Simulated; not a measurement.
**NbAs: a scan of the volume**

Aim, for NbAs: follow energy and moments against volume.

Program: an electronic-structure code. Level of theory: DFT PBEsol, scalar-relativistic, plane waves, PAW. These are calculated values, not measurements.

2 further runs of the same task are left out: 2 set aside as unsound or not needed. Runs told in other sessions of the task aren't counted.

**1. The structure to begin with**

It takes space group F-43m (No. 216, cubic). Conventional cell: a = 5.745 Å, b = 5.745 Å, c = 5.745 Å, α = 90.00°, β = 90.00°, γ = 90.00°. Around Nb (site symmetry -43m) lie 4 As at 2.49 Å. Around As (site symmetry -43m) lie 4 Nb at 2.49 Å.

As a file:

```cif
data_structure
_symmetry_space_group_name_H-M 'P 1'
_symmetry_Int_Tables_number 1
_cell_length_a 4.0621
_cell_length_b 4.0621
_cell_length_c 4.0621
_cell_angle_alpha 60.000
_cell_angle_beta 60.000
_cell_angle_gamma 60.000
_cell_volume 47.40
loop_
_atom_site_label
_atom_site_type_symbol
_atom_site_fract_x
_atom_site_fract_y
_atom_site_fract_z
_atom_site_occupancy
Nb1 Nb 0.00000 0.00000 0.00000 1
As1 As 0.25000 0.25000 0.25000 1
```

This cell was relaxed beforehand with the same method: volume 23.70 Å³/atom, gap on the mesh none (metal).


**2. V/V0 = 0.8, start: antiferromagnetic, doubled cell, propagation vector (0, 0, 1/2)**

The input, input.yaml:

```yaml
crystal:
  lattice:
    - [0.0, 2.6664610825, 2.6664610825]
    - [2.6664610825, 0.0, 2.6664610825]
    - [5.3329221649, 5.3329221649, 0.0]
  atoms:
    - { symbol: Nb, position: [1.0, 0.0, 0.0], spin: 1.0 }
    - { symbol: As, position: [0.25, 0.25, 0.125] }
    - { symbol: Nb, position: [1.0, 0.0, 0.5], spin: -1.0 }
    - { symbol: As, position: [0.25, 0.25, 0.625] }
basis:
  ecutwfc: 420
kpoints:
  mp_grid: { grid: [12, 12, 6] }
hamiltonian:
  xc: pbesol
scf:
  occupations: { method: gaussian, width: 0.1 }
  lower_state_search: "off"
output:
  forces: true
  stress: true
  eigenvalues: true
  populations: true
magnetization:
  spin_polarized: true
```

The run is started by

```console
$ dft run input.yaml --threads 1 --pin off --max-ram 2560MiB --backend cpu --events-out ev --progress --plain --runs-dir out
```

The log of the run, shortened:

```text
Warning: RAYON_NUM_THREADS=1 ignored (pool sized by the plan → 1); use --threads N
[...]
Pseudopotentials: kind: paw
Pseudopotential: Nb, paw, valence charge 13, recommended cutoff 420 eV (normal), Nb.paw
Pseudopotential: As, paw, valence charge 15, recommended cutoff 420 eV (normal), As.paw
Functional definition: PBEsol
[...]
Crystal: 4 atoms, lattice volume = 75.834 Å³
Basis set: ecut = 420 eV, 1479 PW (Γ), exchange–correlation on 54×54×108 points (8 copies of the dense FFT grid, shifted against one another)
Bands: 35, of which v1, the nominal top of the filled ones, is band 28 counted from 1 (27 counted from 0)
Symmetry: 6 space group operations
Space group: R3m (ITA 160), of the structure as read, at distance tolerance 4.2e-5 Å
Magnetic group: BNS 160.68 (UNI 1298), of the structure as read, at distance tolerance 4.2e-5 Å
k-points: 98 of 864 (time reversal used)
[...]
Starting moments: Σ|m| = 2 μB on 2 of 4 sites
Starting magnetic order: antiferromagnet; a translation exchanges its spin sublattices: spin-degenerate at every k-point
[...]
SCF iter   1: F=—  HF=-18615.179702 eV  |F-HF|=—  |Δ(HF+E_count)|=         —  Δρ=4.38e-2 (↑4.38e-2 ↓4.38e-2)  dr2=5.38e0  dr2_m=4.73e-1  M=0.000 μB ∫|m|=0.735 μB  β_m=0.30  ethr=3.10e-3  ⟨swp⟩=5.8  Hψ=12865  notcnv=0
[...]
spin=Collinear: Kerker preconditioning applied to the charge; magnetization (m = ρ↑ − ρ↓) channel mixes plain (no charge-response kernel on spin).
[...]
WARN: the starting moments were not kept: the SCF closed with an absolute magnetisation of 8.5e-6 μB, where they sum to 2 μB in size (2 sites). That is at most 0.1 of that sum. Measured as dr2_m measures the in/out step, that magnetisation stands 7.3e-12 eV from none, at or under the [...]
SCF converged after 16 iterations
Magnetization: 0.0000 μB (28.0000 up, 28.0000 down)
Absolute magnetization: 0.0000 μB (∫|ρ↑−ρ↓|, with the PAW one-centre terms)
Spin contamination: 0.0000 ħ² per cell (⟨S²⟩ above its minimum at these occupations)
Per-site moments (μB) at R_I (Å): [(2.302212747009123e-6, 0.9525545021867543), (-5.77704692777044e-8, 0.9525545021867543), (-2.302212747009123e-6, 0.9525545021867543), (5.777046927770471e-8, 0.9525545021867543)]
Free energy (F): -18613.770515 eV
[...]
E sigma→0 (E₀):  -18613.763289 eV
Entropy (-TS):   -0.014451 eV (-3.613 meV/atom)
Fermi energy:    14.516917 eV
[...]
--- Forces (eV/Å), atoms counted from 1 ---
  atom   1  Nb     0.00000026     0.00000026    -0.00000026
  atom   2  As    -0.00000035    -0.00000035     0.00000035
  atom   3  Nb     0.00000026     0.00000026    -0.00000026
  atom   4  As    -0.00000035    -0.00000035     0.00000035
[...]
--- Stress (GPa, compression-positive) ---
       35.840169       0.000005      -0.000005
        0.000005      35.840169      -0.000005
       -0.000005      -0.000005      35.840169
  P = ⅓ Tr σ = 35.8402 GPa (358.402 kbar)
--- Band table (eV; the first three rows and the last of 196) ---
[...]
--- Löwdin populations: 4 sites ---
  site symbol       q [e]    m [muB]
     0     Nb     12.9521     0.0000
     1     As     14.9572    -0.0000
     2     Nb     12.9521    -0.0000
     3     As     14.9572     0.0000
  spilling = 0.003239 (of n_electrons = 56.000000)
```

It took 27 s on 1 thread of Oxide Virtual Turin-like (Zen 5), shared host; peak memory 0.57 GiB.

Result: -4653.4408 eV/atom at zero smearing, pressure 35.84 GPa and no gap on the mesh. The moments have vanished. The log warns that the starting moments were lost.

**3. V/V0 = 0.86, start: antiferromagnetic, doubled cell, propagation vector (0, 0, 1/2)**

input.yaml, as its differences from that of step 2:

```diff
@@ -2,5 +2,5 @@
   lattice:
-    - [0.0, 2.6664610825, 2.6664610825]
-    - [2.6664610825, 0.0, 2.6664610825]
-    - [5.3329221649, 5.3329221649, 0.0]
+    - [0.0, 2.7315222189, 2.7315222189]
+    - [2.7315222189, 0.0, 2.7315222189]
+    - [5.4630444379, 5.4630444379, 0.0]
   atoms:
```

The run is started by

```console
$ dft run input.yaml --threads 1 --pin off --max-ram 2560MiB --backend cpu --events-out ev --progress --plain --runs-dir out
```

The log of the run, shortened:

```text
Warning: RAYON_NUM_THREADS=1 ignored (pool sized by the plan → 1); use --threads N
[...]
[... 4 set-up lines as earlier in the session ...]
[...]
Crystal: 4 atoms, lattice volume = 81.522 Å³
Basis set: ecut = 420 eV, 1617 PW (Γ), exchange–correlation on 54×54×108 points (8 copies of the dense FFT grid, shifted against one another)
Bands: 35, of which v1, the nominal top of the filled ones, is band 28 counted from 1 (27 counted from 0)
[... 1 set-up line as earlier in the session ...]
Space group: R3m (ITA 160), of the structure as read, at distance tolerance 4.3e-5 Å
Magnetic group: BNS 160.68 (UNI 1298), of the structure as read, at distance tolerance 4.3e-5 Å
k-points: 98 of 864 (time reversal used)
[...]
Starting moments: Σ|m| = 2 μB on 2 of 4 sites
Starting magnetic order: antiferromagnet; a translation exchanges its spin sublattices: spin-degenerate at every k-point
[...]
WARN: the starting moments were not kept: the SCF closed with an absolute magnetisation of 3.9e-5 μB, where they sum to 2 μB in size (2 sites). That is at most 0.1 of that sum. Measured as dr2_m measures the in/out step, that magnetisation stands 1.5e-10 eV from none, at or under the [...]
Per-site moments (μB) at R_I (Å): [(1.0625240337032654e-5, 0.9757966484367128), (-2.9560396700730234e-7, 0.9757966484367128), (-1.0625240337032654e-5, 0.9757966484367128), (2.956039670073036e-7, 0.9757966484367128)]
Free energy (F): -18614.763752 eV
[...]
E sigma→0 (E₀):  -18614.755231 eV
Entropy (-TS):   -0.017041 eV (-4.260 meV/atom)
Fermi energy:    13.282693 eV
[...]
--- Forces (eV/Å), atoms counted from 1 ---
  atom   1  Nb     0.00000058     0.00000058    -0.00000058
  atom   2  As    -0.00000046    -0.00000046     0.00000046
  atom   3  Nb     0.00000058     0.00000058    -0.00000058
  atom   4  As    -0.00000046    -0.00000046     0.00000046
[...]
--- Stress (GPa, compression-positive) ---
       20.918755       0.000008      -0.000008
        0.000008      20.918755      -0.000008
       -0.000008      -0.000008      20.918755
  P = ⅓ Tr σ = 20.9188 GPa (209.188 kbar)
--- Band table (eV; the first three rows and the last of 196) ---
[...]
--- Löwdin populations: 4 sites ---
  site symbol       q [e]    m [muB]
     0     Nb     12.8778     0.0000
     1     As     15.0311    -0.0000
     2     Nb     12.8778    -0.0000
     3     As     15.0311     0.0000
  spilling = 0.003252 (of n_electrons = 56.000000)
```

It took 28 s on 1 thread of Oxide Virtual Turin-like (Zen 5), shared host; peak memory 0.6 GiB.

Read-out: -4653.6888 eV/atom at zero smearing, pressure 20.92 GPa and no gap on the mesh. The moments have vanished. The log warns that the starting moments were lost.

**4. V/V0 = 0.92, start: antiferromagnetic, doubled cell, propagation vector (0, 0, 1/2)**

input.yaml, as its differences from that of step 3:

```diff
@@ -2,5 +2,5 @@
   lattice:
-    - [0.0, 2.7315222189, 2.7315222189]
-    - [2.7315222189, 0.0, 2.7315222189]
-    - [5.4630444379, 5.4630444379, 0.0]
+    - [0.0, 2.79362342, 2.79362342]
+    - [2.79362342, 0.0, 2.79362342]
+    - [5.58724684, 5.58724684, 0.0]
   atoms:
```

The run is started by

```console
$ dft run input.yaml --threads 1 --pin off --max-ram 2560MiB --backend cpu --events-out ev --progress --plain --runs-dir out
```

The log of the run, shortened:

```text
Warning: RAYON_NUM_THREADS=1 ignored (pool sized by the plan → 1); use --threads N
[...]
[... 4 set-up lines as earlier in the session ...]
[...]
Crystal: 4 atoms, lattice volume = 87.209 Å³
Basis set: ecut = 420 eV, 1731 PW (Γ), exchange–correlation on 54×54×108 points (8 copies of the dense FFT grid, shifted against one another)
Bands: 35, of which v1, the nominal top of the filled ones, is band 28 counted from 1 (27 counted from 0)
[... 1 set-up line as earlier in the session ...]
Space group: R3m (ITA 160), of the structure as read, at distance tolerance 4.4e-5 Å
Magnetic group: BNS 160.68 (UNI 1298), of the structure as read, at distance tolerance 4.4e-5 Å
k-points: 98 of 864 (time reversal used)
[...]
Starting moments: Σ|m| = 2 μB on 2 of 4 sites
Starting magnetic order: antiferromagnet; a translation exchanges its spin sublattices: spin-degenerate at every k-point
[...]
WARN: the starting moments were not kept: the SCF closed with an absolute magnetisation of 1.6e-4 μB, where they sum to 2 μB in size (2 sites). That is at most 0.1 of that sum. Measured as dr2_m measures the in/out step, that magnetisation stands 2.9e-9 eV from none, at or under the [...]
Per-site moments (μB) at R_I (Å): [(4.778972959474153e-5, 0.9979814007599552), (-7.067266084578535e-7, 0.9979814007599555), (-4.7789729594741555e-5, 0.9979814007599555), (7.067266084578568e-7, 0.9979814007599552)]
Free energy (F): -18615.303670 eV
[...]
E sigma→0 (E₀):  -18615.293484 eV
Entropy (-TS):   -0.020374 eV (-5.093 meV/atom)
Fermi energy:    12.196949 eV
[...]
--- Forces (eV/Å), atoms counted from 1 ---
  atom   1  Nb     0.00000070     0.00000070    -0.00000070
  atom   2  As    -0.00000119    -0.00000119     0.00000119
  atom   3  Nb     0.00000070     0.00000070    -0.00000070
  atom   4  As    -0.00000119    -0.00000119     0.00000119
[...]
--- Stress (GPa, compression-positive) ---
       10.069585       0.000009      -0.000009
        0.000009      10.069585      -0.000009
       -0.000009      -0.000009      10.069585
  P = ⅓ Tr σ = 10.0696 GPa (100.696 kbar)
--- Band table (eV; the first three rows and the last of 196) ---
[...]
--- Löwdin populations: 4 sites ---
  site symbol       q [e]    m [muB]
     0     Nb     12.8142     0.0001
     1     As     15.0941    -0.0000
     2     Nb     12.8142    -0.0001
     3     As     15.0941     0.0000
  spilling = 0.003274 (of n_electrons = 56.000000)
```

It took 33 s on 1 thread of Oxide Virtual Turin-like (Zen 5), shared host; peak memory 0.62 GiB.

Read-out: -4653.8234 eV/atom at zero smearing, pressure 10.07 GPa and no gap on the mesh. The moments have vanished. The log warns that the starting moments were lost.

**5. V/V0 = 0.96, start: antiferromagnetic, doubled cell, propagation vector (0, 0, 1/2)**

input.yaml, as its differences from that of step 4:

```diff
@@ -2,5 +2,5 @@
   lattice:
-    - [0.0, 2.79362342, 2.79362342]
-    - [2.79362342, 0.0, 2.79362342]
-    - [5.58724684, 5.58724684, 0.0]
+    - [0.0, 2.8335377187, 2.8335377187]
+    - [2.8335377187, 0.0, 2.8335377187]
+    - [5.6670754373, 5.6670754373, 0.0]
   atoms:
```

The run is started by

```console
$ dft run input.yaml --threads 1 --pin off --max-ram 2560MiB --backend cpu --events-out ev --progress --plain --runs-dir out
```

The log of the run, shortened:

```text
Warning: RAYON_NUM_THREADS=1 ignored (pool sized by the plan → 1); use --threads N
[...]
[... 4 set-up lines as earlier in the session ...]
[...]
Crystal: 4 atoms, lattice volume = 91.001 Å³
Basis set: ecut = 420 eV, 1779 PW (Γ), exchange–correlation on 54×54×108 points (8 copies of the dense FFT grid, shifted against one another)
Bands: 35, of which v1, the nominal top of the filled ones, is band 28 counted from 1 (27 counted from 0)
[... 1 set-up line as earlier in the session ...]
Space group: R3m (ITA 160), of the structure as read, at distance tolerance 4.5e-5 Å
Magnetic group: BNS 160.68 (UNI 1298), of the structure as read, at distance tolerance 4.5e-5 Å
k-points: 98 of 864 (time reversal used)
[...]
Starting moments: Σ|m| = 2 μB on 2 of 4 sites
Starting magnetic order: antiferromagnet; a translation exchanges its spin sublattices: spin-degenerate at every k-point
[...]
WARN: the starting moments were not kept: the SCF closed with an absolute magnetisation of 2.4e-4 μB, where they sum to 2 μB in size (2 sites). That is at most 0.1 of that sum. Measured as dr2_m measures the in/out step, that magnetisation stands 6.2e-9 eV from none, at or under the [...]
Per-site moments (μB) at R_I (Å): [(-7.116959199062485e-5, 1.012240204359575), (1.0354836406984704e-6, 1.012240204359575), (7.116959199062485e-5, 1.012240204359575), (-1.0354836406984753e-6, 1.012240204359575)]
Free energy (F): -18615.473953 eV
[...]
E sigma→0 (E₀):  -18615.462515 eV
Entropy (-TS):   -0.022875 eV (-5.719 meV/atom)
Fermi energy:    11.542955 eV
[...]
--- Forces (eV/Å), atoms counted from 1 ---
  atom   1  Nb    -0.00000002    -0.00000002     0.00000002
  atom   2  As     0.00000053     0.00000053    -0.00000053
  atom   3  Nb    -0.00000002    -0.00000002     0.00000002
  atom   4  As     0.00000053     0.00000053    -0.00000053
[...]
--- Stress (GPa, compression-positive) ---
        4.513623      -0.000004       0.000004
       -0.000004       4.513623       0.000004
        0.000004       0.000004       4.513623
  P = ⅓ Tr σ = 4.5136 GPa (45.136 kbar)
--- Band table (eV; the first three rows and the last of 196) ---
[...]
--- Löwdin populations: 4 sites ---
  site symbol       q [e]    m [muB]
     0     Nb     12.7770    -0.0001
     1     As     15.1309     0.0000
     2     Nb     12.7770     0.0001
     3     As     15.1309    -0.0000
  spilling = 0.003288 (of n_electrons = 56.000000)
```

It took 65 s on 1 thread of Oxide Virtual Turin-like (Zen 5), shared host; peak memory 0.63 GiB.

This run gives -4653.8656 eV/atom at zero smearing, pressure 4.51 GPa and no gap on the mesh. The moments have vanished. The log warns that the starting moments were lost.

**6. V/V0 = 1.04, start: antiferromagnetic, doubled cell, propagation vector (0, 0, 1/2)**

input.yaml, as its differences from that of step 5:

```diff
@@ -2,5 +2,5 @@
   lattice:
-    - [0.0, 2.8335377187, 2.8335377187]
-    - [2.8335377187, 0.0, 2.8335377187]
-    - [5.6670754373, 5.6670754373, 0.0]
+    - [0.0, 2.9101566483, 2.9101566483]
+    - [2.9101566483, 0.0, 2.9101566483]
+    - [5.8203132967, 5.8203132967, 0.0]
   atoms:
```

The run is started by

```console
$ dft run input.yaml --threads 1 --pin off --max-ram 2560MiB --backend cpu --events-out ev --progress --plain --runs-dir out
```

The log of the run, shortened:

```text
[...]
SCF converged after 16 iterations
Magnetization: 0.0000 μB (28.0000 up, 28.0000 down)
Absolute magnetization: 1.0020 μB (∫|ρ↑−ρ↓|, with the PAW one-centre terms)
Spin contamination: 0.2539 ħ² per cell (⟨S²⟩ above its minimum at these occupations)
Per-site moments (μB) at R_I (Å): [(0.3003355792888751, 1.0396112044002248), (-0.00612030776269904, 1.0396112044002248), (-0.3003355792888751, 1.0396112044002248), (0.006120307762699044, 1.0396112044002248)]
Free energy (F): -18615.486314 eV
[...]
E sigma→0 (E₀):  -18615.475167 eV
Entropy (-TS):   -0.022293 eV (-5.573 meV/atom)
Fermi energy:    10.359698 eV
[...]
--- Forces (eV/Å), atoms counted from 1 ---
  atom   1  Nb     0.01845991     0.01845991    -0.01845991
  atom   2  As    -0.01845982    -0.01845982     0.01845982
  atom   3  Nb     0.01845991     0.01845991    -0.01845991
  atom   4  As    -0.01845982    -0.01845982     0.01845982
[...]
--- Stress (GPa, compression-positive) ---
       -3.402399       0.057622      -0.057622
        0.057622      -3.402399      -0.057622
       -0.057622      -0.057622      -3.402399
  P = ⅓ Tr σ = -3.4024 GPa (-34.024 kbar)
--- Band table (eV; the first three rows and the last of 196) ---
[...]
--- Löwdin populations: 4 sites ---
  site symbol       q [e]    m [muB]
     0     Nb     12.7105     0.4967
     1     As     15.1974    -0.0236
     2     Nb     12.7105    -0.4967
     3     As     15.1974     0.0236
  spilling = 0.003289 (of n_electrons = 56.000000)
```

Run time: 36 s. Hardware: 1 thread of Oxide Virtual Turin-like (Zen 5), shared host; peak memory 0.66 GiB.

This run gives -4653.8688 eV/atom at zero smearing, pressure -3.40 GPa, largest force 0.032 eV/Å and no gap on the mesh. Site moments in spheres: Nb +0.30, Nb -0.30 μB; cell moment 0.00 μB.

[end of part 1 of 2]
